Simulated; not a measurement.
# Ta2N: the cost of one run

Computed with an electronic-structure code (DFT PBE+D3(BJ), scalar-relativistic, plane waves, PAW, unless a step's input says otherwise).

15 further runs of the same task are left out: 1 that didn't finish, 14 set aside as unsound or not needed. Runs told in other sessions of the task aren't counted.

## Step 1: Starting point

The structure is trigonal, space group P-3m1 (No. 164). The conventional cell has a = 3.071 Å, b = 3.071 Å, c = 22.214 Å, α = 90.00°, β = 90.00°, γ = 120.00°. Ta (site symmetry 3m) is surrounded by 3 N at 2.13 Å. N (site symmetry 3m) is surrounded by 6 Ta at 2.13 Å.

As a file:

```
Ta N
1.0
     3.07086    0.00000    0.00000
    -1.53543    2.65944    0.00000
     0.00000    0.00000   22.21404
Ta N
4 2
Direct
  0.33333 0.66667 0.30868
  0.66667 0.33333 0.20257
  0.00000 0.00000 0.62636
  0.33333 0.66667 0.52026
  0.00000 0.00000 0.25563
  0.66667 0.33333 0.57331
```

This is the geometry of the first run shown, built on a cell relaxed beforehand with the same method.

## Step 2: What is varied

Atoms count from 1 in the order of the input.

The upper layer of a bilayer is slid along a line and lifted, both layers rigid.

- slide of the upper layer along the long diagonal of the hexagonal surface cell, from Ta5 above Ta1: 9 values from 0.00 to 4.73 Å, periodic
- distance between the facing planes of atoms: 6 values from 3.50 to 5.30 Å

Nothing else is relaxed. Energies count from the two layers apart. Points are written as (first, second).

## Step 3: The run at (0.00 Å, 4.70 Å)

A dipole layer in the vacuum cancels the field that periodic copies would set up if the slab's two faces differ.

File input.yaml:

```yaml
crystal:
  lattice:
    - [3.070858788, 0.0, 0.0]
    - [-1.535429394, 2.6594417218, 0.0]
    - [0.0, 0.0, 22.214039072]
  atoms:
    - { symbol: Ta, position: [0.3333333333, 0.6666666667, 0.3086795478] }
    - { symbol: Ta, position: [0.6666666667, 0.3333333333, 0.2025745964] }
    - { symbol: "N", position: [0.0, 0.0, 0.2556270721] }
    - { symbol: Ta, position: [0.0, 1.0, 0.626362411] }
    - { symbol: Ta, position: [0.3333333333, 0.6666666667, 0.5202574596] }
    - { symbol: "N", position: [-0.3333333333, 0.3333333333, 0.5733099353] }
basis:
  ecutwfc: 420
kpoints:
  mp_grid: { grid: [12, 12, 1] }
hamiltonian:
  xc: pbe
  pseudopotentials: { kind: paw, paw: { folder: soft_1 } }
  dispersion: d3bj
scf:
  occupations: { method: gaussian, width: 0.1 }
output:
  forces: true
  eigenvalues: true
  write_density: true
  write_potential: true
  elf: true
  volumetric_format: npy
efield:
  axis: 3
  dipole_correction: true
  ramp_width: 0.04
```

Launch:

```sh
dft run input.yaml --threads 1 --pin off --max-ram 3072MiB --backend cpu --events-out ev --progress --plain --runs-dir out
```

**Question.** How long does this run take on 1 thread of Intel Xeon Platinum 8488C (Sapphire Rapids), shared host, and how much memory does it need?

About 12 s, with a peak of 0.48 GiB.
